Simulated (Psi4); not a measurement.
# SnSiH6 (SMILES [SiH3][SnH3]): OMP2/def2-SVPD (core potential, density fitting for correlation)

What is the vertical ionisation energy of SnSiH6 at OMP2/def2-SVPD (core potential, density fitting for correlation)? 

The results are computed with Psi4 1.11.

1 further run of the same task is left out (it didn't finish).

### 1 The system as given

SnSiH6: 8 atoms, total charge 0, spin state singlet. As SMILES, `[SiH3][SnH3]`. The shape is that of a PBE0-D4/def2-TZVP optimisation.

Bond lengths: Si1–Sn2 2.560 Å, Si1–H3 1.487 Å, Si1–H4 1.487 Å, Si1–H5 1.487 Å, Sn2–H6 1.708 Å, Sn2–H7 1.708 Å, Sn2–H8 1.708 Å. Some angles: Si1–Sn2–H6 110.7°, Si1–Sn2–H7 110.8°, Si1–Sn2–H8 110.8°, Sn2–Si1–H3 110.2°, Sn2–Si1–H4 110.2°, Sn2–Si1–H5 110.2°, H6–Sn2–H7 108.2°, H6–Sn2–H8 108.2°, H7–Sn2–H8 108.2°, H3–Si1–H4 108.8°.

### 2 The energy at OMP2/def2-SVPD (core potential, density fitting for correlation)

h6sisn.py

```python
import psi4

psi4.set_memory('1600 MB')
psi4.set_num_threads(1)
psi4.core.set_output_file('output.dat', False)

geom = psi4.geometry("""
Si    -0.621900     0.121300    -1.152100
Sn     0.611700    -0.129400     1.077500
H     -2.070400     0.355200    -0.912500
H     -0.465000    -1.112000    -1.967300
H     -0.071600     1.272400    -1.915300
H      0.450400     1.285900     2.019300
H      2.276200    -0.410700     0.820500
H     -0.017200    -1.439600     1.974000
units angstrom
symmetry c1
""")

psi4.set_options({
    'basis': 'def2-SVPD',
    'puream': True,
    'e_convergence': 1e-09,
    'd_convergence': 1e-08,
    'scf_type': 'pk',
    'num_frozen_docc': 9,
})

e_tot = psi4.energy('omp2')
print('E =', round(e_tot, 9))
```

Launch:

```bash
$ python h6sisn.py
```

output.dat:

```text
[...]
    !!!  WARNING: ECP capability is in beta. Please check occupations closely.  !!!
[...]
  Running in c1 symmetry.
[...]
  Nuclear repulsion =  118.040184962240801
[...]
  Multiplicity = 1
[...]
  Nalpha       = 21
  Nbeta        = 21
[...]
    Number of basis functions: 104
[...]
   @RHF iter   1:  -505.56314965442323   -1.53636e+00   3.27431e-03 ADIIS/DIIS
[...]
   @RHF iter  10:  -505.65184515141152   -6.02540e-12   2.55976e-09 DIIS
[...]
    Orbital Energies [Eh]
    ---------------------
    Doubly Occupied:
       1A    -68.765134     2A     -6.134410     3A     -5.860889
       4A     -4.244695     5A     -4.244465     6A     -4.244465
       7A     -4.049611     8A     -4.049490     9A     -4.049490
      10A     -1.318189    11A     -1.318188    12A     -1.316032
      13A     -1.311824    14A     -1.311823    15A     -0.735432
      16A     -0.649512    17A     -0.492465    18A     -0.492444
      19A     -0.440924    20A     -0.440909    21A     -0.382739
[...]
  @RHF Final Energy:  -505.65184515141152
   => Energetics <=
    Nuclear Repulsion Energy =            118.0401849622408008
    One-Electron Energy =               -1015.6778018452397419
    Two-Electron Energy =                 391.9857717315874197
    Total Energy =                       -505.6518451514115213
[...]
 Multipole Moments:
 ------------------------------------------------------------------------------------
     Multipole            Electronic (a.u.)      Nuclear  (a.u.)        Total (a.u.)
 ------------------------------------------------------------------------------------
 L = 1.  Multiply by 2.5417464519 to convert [e a0] to [Debye]
 Dipole X            :         19.6563866          -19.7289353           -0.0725488
 Dipole Y            :         -3.9989378            4.0129041            0.0139664
 Dipole Z            :         35.5232509          -35.6550395           -0.1317886
 Magnitude           :                                                    0.1510848
[...]
	Warning: cc_lambda option is changed to TRUE
	For this residual convergence, default PCG convergence is:     1.00e-07
[...]
	DF-MP2 Total Energy (a.u.)         :  -505.89291585197628
[...]
	DF-MP2 Total Energy (a.u.)         :  -505.89659811027241
[...]
	DF-OMP2 Total Energy (a.u.)        :  -505.89659811027082
[...]
```

On the terminal:

```text
E = -505.89659811
```

Run time: 30 s. Hardware: 1 thread of Intel Xeon 6975P-C (Granite Rapids), shared host; peak memory 0.4 GiB.

### 3 The doublet cation at the same level

h6sisn.json

```json
{
 "schema_name": "qcschema_input",
 "schema_version": 1,
 "molecule": {
  "schema_name": "qcschema_molecule",
  "schema_version": 2,
  "symbols": ["Si", "Sn", "H", "H", "H", "H", "H", "H"],
  "geometry": [-1.17522068, 0.22922378, -2.17715347, 1.15594547, -0.24453056, 2.0361799, -3.91248897, 0.67123072, -1.72437509, -0.87872265, -2.10137545, -3.7176582, -0.13530439, 2.40448752, -3.61939245, 0.85113265, 2.42999882, 3.81592396, 4.3013946, -0.77611052, 1.55052029, -0.03250329, -2.72044973, 3.73031937],
  "molecular_charge": 1,
  "molecular_multiplicity": 2,
  "fix_symmetry": "c1"
 },
 "driver": "energy",
 "model": {
  "method": "omp2",
  "basis": "def2-SVPD"
 },
 "keywords": {
  "reference": "uhf",
  "puream": true,
  "e_convergence": 1e-09,
  "d_convergence": 1e-08,
  "scf_type": "pk",
  "num_frozen_docc": 9,
  "maxiter": 200
 }
}
```

Launch:

```bash
$ psi4 --qcschema h6sisn.json -n 1 --memory 1600MB
```

stdout:

```text
[...]
    !!!  WARNING: ECP capability is in beta. Please check occupations closely.  !!!
[...]
  Running in c1 symmetry.
[...]
  Nuclear repulsion =  118.040184994604701
[...]
  Multiplicity = 2
[...]
  Nalpha       = 21
  Nbeta        = 20
[...]
    Number of basis functions: 104
[...]
   @UHF iter   1:  -505.23595760416652   -1.15170e+00   2.73051e-03 ADIIS/DIIS
[...]
   @UHF iter  15:  -505.30595143514518   -6.42331e-12   7.48126e-09 DIIS
[...]
   @S^2 Observed:                7.577508942E-01
[...]
    Orbital Energies [Eh]
    ---------------------
    Alpha Occupied:
       1A    -69.012526     2A     -6.383632     3A     -6.102578
       4A     -4.500158     5A     -4.490502     6A     -4.490502
       7A     -4.299787     8A     -4.286288     9A     -4.286287
      10A     -1.567330    11A     -1.559642    12A     -1.559641
      13A     -1.548127    14A     -1.548127    15A     -0.992306
      16A     -0.875066    17A     -0.711904    18A     -0.711890
      19A     -0.661108    20A     -0.651910    21A     -0.651875
    Alpha Virtual:
      22A     -0.095871    23A     -0.095864    24A     -0.095674
      25A     -0.083545    26A     -0.049078    27A     -0.049076
[...]
  @UHF Final Energy:  -505.30595143514518
   => Energetics <=
    Nuclear Repulsion Energy =            118.0401849946047008
    One-Electron Energy =               -1005.7850825970656388
    Two-Electron Energy =                 382.4389461673157484
    Total Energy =                       -505.3059514351451753
  UHF NO Occupations:
  HONO-2 :   19  A 1.9990343
  HONO-1 :   20  A 1.9981700
[...]
 Multipole Moments:
 ------------------------------------------------------------------------------------
     Multipole            Electronic (a.u.)      Nuclear  (a.u.)        Total (a.u.)
 ------------------------------------------------------------------------------------
 L = 1.  Multiply by 2.5417464519 to convert [e a0] to [Debye]
 Dipole X            :         19.0790443          -19.7289353           -0.6498911
 Dipole Y            :         -3.8811904            4.0129041            0.1317137
 Dipole Z            :         34.4800702          -35.6550395           -1.1749693
 Magnitude           :                                                    1.3491700
[...]
	Warning: cc_lambda option is changed to TRUE
	For this residual convergence, default PCG convergence is:     1.00e-07
[...]
	DF-SCS-MP2 Total Energy (a.u.)     :  -505.53834018047701
	DF-SOS-MP2 Total Energy (a.u.)     :  -505.54543353232566
[...]
	DF-SCS-OMP2 Total Energy (a.u.)    :  -505.54119364762039
	DF-SOS-OMP2 Total Energy (a.u.)    :  -505.52890031842338
	DF-SCS(N)-OMP2 Total Energy (a.u.) :  -505.36724514382433
[...]
	DF-OMP2 Total Energy (a.u.)        :  -505.52801964714490
[...]
```

The result, in JSON:

```text
{
 "driver": "energy",
 "model": {
  "method": "omp2",
  "basis": "def2-SVPD"
 },
 "success": true,
 "return_result": -505.5280196471449,
 "properties": {
  "calcinfo_nbasis": 104,
  "calcinfo_nmo": 104,
  "calcinfo_nalpha": 21,
  "calcinfo_nbeta": 20,
  "calcinfo_natom": 8,
  "nuclear_repulsion_energy": 118.0401849946047,
  "return_energy": -505.5280196471449,
  "scf_one_electron_energy": -1005.7850825970656,
  "scf_two_electron_energy": 382.43894616731575,
  "scf_dipole_moment": [-0.6498910642760372, 0.1317137241498516, -1.1749693083718569],
  "scf_total_energy": -505.3059514351452,
  "scf_iterations": 15,
  "mp2_same_spin_correlation_energy": -0.03398504380331689,
  "mp2_opposite_spin_correlation_energy": -0.18421699783115147,
  "mp2_singles_energy": 0.0,
  "mp2_doubles_energy": -0.21820204163446838,
  "mp2_correlation_energy": -0.21820204163446988,
  "mp2_total_energy": -505.52415347677965
 }
}
```

Wall time 96 s (1 thread of Intel Xeon 6975P-C (Granite Rapids), shared host); peak memory 0.41 GiB.

### 4 Outcome

Level: OMP2/def2-SVPD (core potential, density fitting for correlation), 9 core orbitals frozen.

```
                                                                  quantity          value
                                              singlet SnSiH6: total energy  -505.89660 Eh
                       singlet SnSiH6: HOMO energy (Hartree–Fock orbitals)      -10.41 eV
                       singlet SnSiH6: LUMO energy (Hartree–Fock orbitals)        1.85 eV
                     singlet SnSiH6: HOMO–LUMO gap (Hartree–Fock orbitals)       12.26 eV
               singlet SnSiH6: correlation energy (9 core orbitals frozen)     -244.8 mEh
                                              doublet cation: total energy  -505.52802 Eh
doublet cation: HOMO energy (Hartree–Fock orbitals) (highest over α and β)      -17.23 eV
 doublet cation: LUMO energy (Hartree–Fock orbitals) (lowest over α and β)       -8.46 eV
               doublet cation: correlation energy (9 core orbitals frozen)     -222.1 mEh
                         doublet cation: ⟨S²⟩ of the reference determinant          0.758
                        vertical ionisation energy (to the doublet cation)      10.030 eV
```

What this shows: The vertical ionisation energy comes to 10.03 eV (968 kJ/mol).
